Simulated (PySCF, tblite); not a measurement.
# C₇H₁₁Ga: geometry, infrared bands and NMR shifts

What infrared bands and NMR shifts should C₇H₁₁Ga (`C/C=[CH]/[Ga]1[CH2]C=C[CH2]1`) show?

Programs: tblite 0.8.0 and PySCF 2.14.0, with density-fitted response routines of our own. Each step states its level of theory. These are calculated values for one molecule in the gas phase, unless marked as measured. Atoms count from 0, in the outputs and in this text.

### Step 1. The molecule as given

19 atoms, charge 0, multiplicity 1; geometry from: force field or distance geometry start.

Bonds of the start (Å): C0–C1 1.52, C1–C2 1.34, C2–Ga3 1.92, Ga3–C4 2.17, C4–C5 1.51, C5–C6 1.29, C6–C7 1.45, C7–Ga3 2.14, C0–H8 1.12, C0–H9 1.11, C0–H10 1.09, C1–H11 1.08, C2–H12 1.10, C4–H13 1.08, C4–H14 1.11, C5–H15 1.08, C6–H16 1.16, C7–H17 1.11, C7–H18 1.12.

### Step 2. Relaxing the molecule with GFN2-xTB

What the job is given:

```
{"job": {"kind": "relax", "xc": "GFN2-xTB", "basis": "xTB"}, "charge": 0, "multiplicity": 1}
C      3.686900    -0.159700    -0.641900
C      2.202600     0.132200    -0.488000
C      1.532300    -0.312500     0.586100
Ga    -0.342700     0.027700     0.835600
C     -1.500600    -0.933300    -0.733000
C     -2.787900    -0.765900     0.042100
C     -2.878700     0.407100     0.577500
C     -1.883400     1.456100     0.452400
H      3.789800    -0.382000    -1.735800
H      4.288700     0.719000    -0.332400
H      3.924100    -1.062200    -0.078200
H      1.647400     0.697400    -1.220700
H      2.116300    -0.881300     1.319900
H     -1.249300    -1.950200    -0.987000
H     -1.436500    -0.182200    -1.545400
H     -3.495800    -1.580100     0.116500
H     -3.818800     0.629100     1.212300
H     -1.985500     2.261400     1.204500
H     -1.818900     1.888600    -0.576700
```

The run is started by

```sh
$ OMP_NUM_THREADS=1 python probes_run.py task.json out
```

This one command runs all jobs of the session in turn.

Standard output:

```text
step      E/eV     max force
  0    -588.55612    5.173
  1    -588.93378    2.739
  2    -589.09992    1.258
  3    -589.26450    1.470
  4    -589.36458    0.917
  5    -589.42598    0.774
  6    -589.46631    0.460
  7    -589.49923    0.423
  8    -589.52351    0.407
  9    -589.54811    0.396
 10    -589.56846    0.344
 11    -589.58458    0.249
 12    -589.59930    0.311
 13    -589.61520    0.319
 14    -589.62976    0.257
 15    -589.64004    0.226
 16    -589.64680    0.181
 17    -589.65228    0.197
 18    -589.65761    0.190
 19    -589.66208    0.169
 20    -589.66521    0.102
 21    -589.66744    0.100
 22    -589.66920    0.089
 23    -589.67072    0.111
 24    -589.67224    0.105
 25    -589.67395    0.118
 26    -589.67595    0.113
 27    -589.67810    0.130
 28    -589.68030    0.114
 29    -589.68276    0.158
 30    -589.68576    0.162
 31    -589.68903    0.117
 32    -589.69192    0.124
 33    -589.69458    0.119
 34    -589.69751    0.143
 35    -589.70070    0.143
 36    -589.70401    0.141
 37    -589.70716    0.117
 38    -589.71024    0.110
 39    -589.71338    0.117
 40    -589.71677    0.121
 41    -589.72072    0.174
 42    -589.72507    0.166
 43    -589.72878    0.149
 44    -589.73113    0.101
 45    -589.73248    0.077
 46    -589.73351    0.069
 47    -589.73433    0.114
 48    -589.73544    0.100
 49    -589.73701    0.091
 50    -589.73874    0.133
 51    -589.74148    0.137
 52    -589.74394    0.115
 53    -589.74558    0.107
 54    -589.74661    0.116
 55    -589.74758    0.112
 56    -589.74886    0.097
 57    -589.75094    0.080
 58    -589.75184    0.062
 59    -589.75253    0.055
 60    -589.75295    0.037
 61    -589.75334    0.044
 62    -589.75368    0.042
 63    -589.75398    0.052
 64    -589.75430    0.049
 65    -589.75471    0.046
 66    -589.75522    0.051
 67    -589.75586    0.063
 68    -589.75657    0.059
 69    -589.75724    0.045
 70    -589.75786    0.058
 71    -589.75845    0.064
 72    -589.75902    0.061
 73    -589.75960    0.054
 74    -589.76027    0.055
 75    -589.76103    0.071
 76    -589.76180    0.075
 77    -589.76244    0.052
 78    -589.76284    0.044
 79    -589.76313    0.047
 80    -589.76343    0.043
 81    -589.76415    0.050
 82    -589.76470    0.053
 83    -589.76574    0.062
 84    -589.76655    0.069
 85    -589.76716    0.066
 86    -589.76751    0.058
 87    -589.76787    0.046
 88    -589.76837    0.054
 89    -589.76896    0.068
 90    -589.76953    0.078
 91    -589.77005    0.088
 92    -589.77066    0.077
 93    -589.77158    0.057
 94    -589.77218    0.055
 95    -589.77282    0.068
 96    -589.77340    0.069
 97    -589.77394    0.061
 98    -589.77434    0.060
 99    -589.77472    0.063
100    -589.77516    0.062
101    -589.77568    0.049
102    -589.77611    0.041
103    -589.77638    0.033
104    -589.77658    0.038
105    -589.77681    0.034
106    -589.77704    0.030
107    -589.77721    0.036
108    -589.77732    0.032
109    -589.77741    0.025
110    -589.77754    0.026
111    -589.77768    0.025
112    -589.77779    0.023
113    -589.77787    0.022
114    -589.77795    0.025
115    -589.77805    0.027
116    -589.77819    0.032
117    -589.77839    0.038
118    -589.77866    0.036
119    -589.77898    0.039
120    -589.77939    0.045
121    -589.77998    0.054
122    -589.78074    0.071
123    -589.78175    0.082
124    -589.77895    0.260
125    -589.78355    0.070
126    -589.78440    0.068
127    -589.78521    0.146
128    -589.78739    0.088
129    -589.78822    0.079
130    -589.78966    0.104
131    -589.79105    0.112
132    -589.79313    0.128
133    -589.79491    0.101
134    -589.79736    0.139
135    -589.79943    0.120
136    -589.80097    0.171
137    -589.80050    0.235
138    -589.80450    0.086
139    -589.80623    0.113
140    -589.81103    0.158
141    -589.81339    0.133
142    -589.81581    0.088
143    -589.81734    0.256
144    -589.82065    0.132
145    -589.82255    0.119
146    -589.82405    0.234
147    -589.82593    0.131
148    -589.82713    0.067
149    -589.82897    0.085
150    -589.83051    0.129
151    -589.83180    0.133
152    -589.83301    0.158
153    -589.83391    0.123
154    -589.83446    0.114
155    -589.83492    0.073
156    -589.83542    0.051
157    -589.83585    0.058
158    -589.83646    0.057
159    -589.83690    0.099
160    -589.83736    0.085
161    -589.83784    0.074
162    -589.83849    0.065
163    -589.83908    0.070
164    -589.83978    0.066
165    -589.84088    0.092
166    -589.84228    0.145
167    -589.84287    0.176
168    -589.84480    0.128
169    -589.84617    0.088
170    -589.84804    0.118
171    -589.84920    0.068
172    -589.85026    0.083
173    -589.85121    0.148
174    -589.85206    0.062
175    -589.85286    0.051
176    -589.85429    0.136
177    -589.85573    0.089
178    -589.85712    0.051
179    -589.85492    0.272
180    -589.85869    0.065
181    -589.85931    0.042
182    -589.85984    0.148
183    -589.86054    0.045
184    -589.86090    0.040
185    -589.86144    0.053
186    -589.86161    0.029
187    -589.86182    0.041
188    -589.86204    0.028
189    -589.86215    0.034
190    -589.86227    0.025
191    -589.86243    0.024
192    -589.86259    0.033
193    -589.86275    0.033
194    -589.86298    0.030
195    -589.86309    0.025
196    -589.86325    0.027
197    -589.86340    0.030
198    -589.86360    0.032
199    -589.86385    0.036
200    -589.86416    0.048
201    -589.86448    0.041
202    -589.86486    0.039
203    -589.86530    0.033
204    -589.86562    0.035
205    -589.86594    0.036
206    -589.86620    0.045
207    -589.86645    0.041
208    -589.86671    0.043
209    -589.86698    0.051
210    -589.86732    0.067
211    -589.86767    0.049
212    -589.86806    0.047
213    -589.86849    0.053
214    -589.86897    0.049
215    -589.86947    0.056
216    -589.86998    0.053
217    -589.87049    0.054
218    -589.87093    0.067
219    -589.87138    0.065
220    -589.87180    0.048
221    -589.87213    0.035
222    -589.87236    0.032
223    -589.87261    0.026
224    -589.87275    0.022
225    -589.87287    0.031
226    -589.87296    0.025
227    -589.87306    0.020
228    -589.87314    0.020
229    -589.87323    0.021
230    -589.87330    0.022
231    -589.87338    0.022
232    -589.87346    0.021
233    -589.87355    0.021
234    -589.87364    0.027
235    -589.87373    0.027
236    -589.87382    0.021
237    -589.87390    0.021
238    -589.87400    0.023
239    -589.87413    0.027
240    -589.87423    0.024
241    -589.87431    0.026
242    -589.87439    0.022
243    -589.87445    0.017
244    -589.87449    0.013
245    -589.87452    0.015
246    -589.87455    0.015
247    -589.87458    0.012
248    -589.87460    0.007
```

Relaxation path: (not every step is listed)

```csv
step,energy from step 0 (eV),largest force (eV/Å)
0,0.0000,5.1730
1,-0.3777,2.7392
2,-0.5438,1.2577
3,-0.7084,1.4699
4,-0.8085,0.9166
5,-0.8699,0.7741
6,-0.9102,0.4595
7,-0.9431,0.4229
8,-0.9674,0.4066
31,-1.1329,0.1174
54,-1.1905,0.1164
77,-1.2063,0.0519
100,-1.2190,0.0615
123,-1.2256,0.0818
146,-1.2679,0.2342
169,-1.2901,0.0878
192,-1.3065,0.0334
215,-1.3134,0.0564
238,-1.3179,0.0231
243,-1.3183,0.0172
244,-1.3184,0.0128
245,-1.3184,0.0150
246,-1.3184,0.0149
247,-1.3185,0.0124
248,-1.3185,0.0073
```

Close pairs (by a distance rule), those that changed most:

```csv
bond,before (Å),after (Å),change (Å)
C2–Ga3,1.922,2.064,+0.142
C6–H16,1.156,1.083,-0.073
C5–C6,1.293,1.355,+0.062
C4–C5,1.512,1.453,-0.059
C0–H8,1.121,1.090,-0.031
C0–C1,1.521,1.496,-0.025
Ga3–C4,2.174,2.149,-0.025
C7–H18,1.118,1.095,-0.023
```

The next job starts from the end point, and lists it.

### Step 3. Infrared spectrum with GFN2-xTB

What the job is given:

```
{"job": {"kind": "ir", "xc": "GFN2-xTB", "basis": "xTB"}, "charge": 0, "multiplicity": 1}
C      3.612691    -0.556354    -0.215356
C      2.192741    -0.186409    -0.505479
C      1.485991     0.746130     0.127394
Ga    -0.476639     1.033486    -0.444381
C     -1.764452    -0.407016    -1.385076
C     -2.151642    -0.917991    -0.081146
C     -2.388229    -0.055951     0.936636
C     -2.256432     1.374399     0.717313
H      3.677285    -1.610140     0.054883
H      4.227701    -0.405279    -1.102452
H      4.014593     0.042517     0.598898
H      1.730506    -0.756002    -1.311810
H      1.965948     1.310841     0.926936
H     -1.448340    -1.175551    -2.087402
H     -2.516204     0.241343    -1.847873
H     -2.118404    -1.984630     0.103467
H     -2.546643    -0.428107     1.941357
H     -2.313175     1.971870     1.624912
H     -2.937100     1.772093    -0.043119
```

Standard output:

```text
mode    cm-1     km/mol
  1      12.8      1.62
  2      48.9      0.41
  3      53.4      0.26
  4     128.0      0.81
  5     164.7      5.60
  6     165.5      2.46
  7     188.5      7.08
  8     242.2     12.71
  9     310.0     25.35
 10     351.6     27.50
 11     432.9      4.90
 12     465.4      1.14
 13     568.3     59.83
 14     625.1      1.96
 15     637.4      4.45
 16     678.0      7.11
 17     681.0     48.24
 18     729.7     36.23
 19     867.0      0.23
 20     964.7     10.99
 21     982.8     61.70
 22     987.9      3.31
 23    1000.0     17.89
 24    1007.4     34.85
 25    1028.9      0.42
 26    1050.7     28.37
 27    1062.7      4.25
 28    1063.5      4.21
 29    1155.6      8.66
 30    1175.6     17.95
 31    1219.6      6.61
 32    1281.5      2.73
 33    1353.7      8.88
 34    1393.2      1.64
 35    1433.2      1.22
 36    1437.1      3.04
 37    1474.5      4.53
 38    1478.7     10.46
 39    1563.5     22.28
 40    1637.0     41.24
 41    2878.3     38.73
 42    2878.8     25.08
 43    2937.5     95.88
 44    2948.0      8.68
 45    2990.0      3.58
 46    2991.7     51.26
 47    2997.3     24.47
 48    3010.2     36.54
 49    3026.7     29.85
 50    3036.5     36.22
 51    3041.6     68.71
```

The strongest bands and the atoms that carry them (share of the mass-weighted mode):

```csv
cm⁻¹,km/mol,atoms
568,59.8,"C2 49 %, H12 17 %"
681,48.2,"H17 19 %, H13 19 %, H14 12 %, H18 12 %"
983,61.7,"H18 20 %, H14 18 %, C7 14 %, C4 13 %"
1637,41.2,"C1 56 %, C2 38 %"
2878,38.7,H14 92 %
2938,95.9,H12 83 %
2992,51.3,"H17 65 %, H13 25 %"
3042,68.7,"H15 47 %, H16 43 %"
```

### Step 4. Shielding tensors: PBE0/pcSseg-1

The job, as its differences from that of step 3:

```diff
@@ -1,2 +1,2 @@
-{"job": {"kind": "ir", "xc": "GFN2-xTB", "basis": "xTB"}, "charge": 0, "multiplicity": 1}
+{"job": {"kind": "nmr", "xc": "PBE0", "basis": "pcSseg-1"}, "charge": 0, "multiplicity": 1}
 C      3.612691    -0.556354    -0.215356
```

Method: GIAO PBE0/pcSseg-1 NMR shielding, non-relativistic, gas phase.

Standard output:

```text
coarse grid: 70872 points
cycle   1  E = -2197.1793582867  dE =  2.714e-01  |g| = 1.075e+00  |ddm| = 4.045e+00
cycle   2  E = -2196.9875534272  dE =  1.918e-01  |g| = 1.421e+00  |ddm| = 1.765e+00
cycle   3  E = -2197.3162889841  dE = -3.287e-01  |g| = 1.890e-01  |ddm| = 1.350e+00
cycle   4  E = -2197.3261556567  dE = -9.867e-03  |g| = 8.599e-02  |ddm| = 3.388e-01
cycle   5  E = -2197.3280992228  dE = -1.944e-03  |g| = 2.340e-02  |ddm| = 9.185e-02
cycle   6  E = -2197.3282332595  dE = -1.340e-04  |g| = 7.640e-03  |ddm| = 2.665e-02
cycle   7  E = -2197.3282477511  dE = -1.449e-05  |g| = 1.599e-03  |ddm| = 7.980e-03
cycle   8  E = -2197.3282484053  dE = -6.542e-07  |g| = 5.450e-04  |ddm| = 2.176e-03
final grid: 150840 points
cycle   9  E = -2197.3283006285  dE =  5.532e-08  |g| = 8.330e-04  |ddm| = 2.034e-03
cycle  10  E = -2197.3283002743  dE =  3.542e-07  |g| = 1.398e-03  |ddm| = 2.190e-03
cycle  11  E = -2197.3283008147  dE = -5.404e-07  |g| = 1.279e-04  |ddm| = 1.431e-03
cycle  12  E = -2197.3283008185  dE = -3.843e-09  |g| = 1.289e-05  |ddm| = 1.127e-04
cycle  13  E = -2197.3283008185  dE = -3.138e-11  |g| = 6.935e-06  |ddm| = 2.108e-05
converged SCF energy = -2197.3283008185

GIAO shielding tensors (ppm)
atom      isotropic    diamagn.    paramagn.     s11        s22        s33       span
  0 C      160.008     246.677     -86.669    146.633    146.889    186.501     39.868
  1 C       28.872     258.574    -229.702   -104.742     35.984    155.375    260.117
  2 C       44.382     260.202    -215.819    -52.509     46.498    139.158    191.667
  3 Ga    1606.429    2639.696   -1033.267   1184.730   1419.353   2215.203   1030.473
  4 C      153.786     251.828     -98.041    122.960    151.656    186.743     63.783
  5 C       56.015     259.231    -203.216    -58.464     53.529    172.980    231.444
  6 C       56.683     258.763    -202.080    -58.288     55.933    172.405    230.693
  7 C      151.467     252.738    -101.271    120.660    147.868    185.873     65.213
  8 H       29.764      28.370       1.394     25.945     27.960     35.388      9.443
  9 H       29.713      26.451       3.262     26.067     27.631     35.440      9.373
 10 H       30.001      28.783       1.218     26.572     29.462     33.968      7.396
 11 H       25.287      35.720     -10.433     21.746     22.648     31.466      9.721
 12 H       25.666      33.809      -8.143     23.051     24.791     29.157      6.106
 13 H       28.901      31.882      -2.981     24.760     26.646     35.297     10.538
 14 H       30.440      30.841      -0.401     24.846     25.471     41.004     16.158
 15 H       25.032      33.223      -8.191     22.338     25.949     26.809      4.471
 16 H       24.973      32.660      -7.686     22.222     25.632     27.066      4.845
 17 H       29.033      30.951      -1.918     24.661     26.732     35.706     11.044
 18 H       30.353      30.732      -0.379     24.760     25.487     40.813     16.054
```

Run time: 83 s. Hardware: 1 thread of Arm Neoverse N1, shared host; peak memory 1.1 GiB.

The references, computed at this level on geometries of the same kind, shield at (ppm): 1H TMS 31.72, 13C TMS 186.9. Their shielding less the atom's gives the shift. The references are single molecules in the gas phase. Atoms listed in one row are averaged.

```csv
atoms,environment,σ (ppm),δ (ppm)
C1,alkene CH,28.9,158.1
C2,alkene CH,44.4,142.5
"C5, C6",alkene CH,56.3,130.6
"C4, C7",allylic sp3 CH2 bonded to Ga,152.6,34.3
C0,allylic methyl carbon,160.0,26.9
"H15, H16",hydrogen on an alkene CH,25.00,6.71
H11,hydrogen on an alkene CH,25.29,6.43
H12,hydrogen on an alkene CH,25.67,6.05
"H13, H14, H17, H18",hydrogen on an allylic sp3 CH2 bonded to Ga,29.68,2.04
"H8, H9, H10",hydrogen on an allylic methyl carbon,29.83,1.89
Ga3,"Ga bonded to 3 C, in a 5-membered ring",1606,–
```

Charges from the same density, by scheme (e):

```csv
atoms,Mulliken,IAO,Hirshfeld,ESP fit
C0,-0.20,-0.43,-0.12,-0.42
C1,-0.23,-0.09,-0.04,0.10
C2,-0.47,-0.41,-0.19,-0.50
Ga3,0.79,0.61,0.41,0.49
"C4, C7",-0.41,-0.49,-0.17,-0.52
"C5, C6",-0.18,-0.16,-0.07,-0.08
```

Mayer bond orders: C0–C1 1.05, C1–C2 1.85, C2–Ga3 0.79, Ga3–C4 0.76, C4–C5 1.12, C5–C6 1.66, C6–C7 1.12, C7–Ga3 0.76.

Ring of atoms Ga3, C4, C5, C6, C7: NICS(0) -10.9, NICS(1) -9.7, NICS(1)zz -15.2 ppm (means of both faces; NICS(1) differs between them: -14.0 and -5.3).

The two faces differ (NICS(1)zz -9.8 and -20.6 ppm).

### Step 5. Summary of results

```
                                                               quantity                                value
                              strongest single infrared mode (GFN2-xTB)                 2938 cm⁻¹, 96 km/mol
                                           zero-point energy (GFN2-xTB)                        94.1 kcal/mol
13C shifts against TMS (PBE0/pcSseg-1, means over atoms taken as alike)  158.1, 142.5, 130.6, 34.3, 26.9 ppm
 1H shifts against TMS (PBE0/pcSseg-1, means over atoms taken as alike)     6.71, 6.43, 6.05, 2.04, 1.89 ppm
                                       shieldings of Ga (PBE0/pcSseg-1)                       Ga3 1606.4 ppm
```

In words: Relaxing lowered the energy by 1.318 eV in 248 steps; the close pair that moved most is C2–Ga3, from 1.922 to 2.064 Å. All 51 modes are real, so the xTB geometry is a minimum. The strongest single mode, at 2938 cm⁻¹, moves mainly H12. Unscaled tight-binding wavenumbers are off by several per cent, some by more. Its intensities can rank the bands wrongly. At PBE0/pcSseg-1: The widest tensor belongs to Ga3: span 1030 ppm, with a paramagnetic part of -1033 ppm. Spin-orbit coupling is left out, which matters for shieldings and couplings at and beside the heavy atoms.
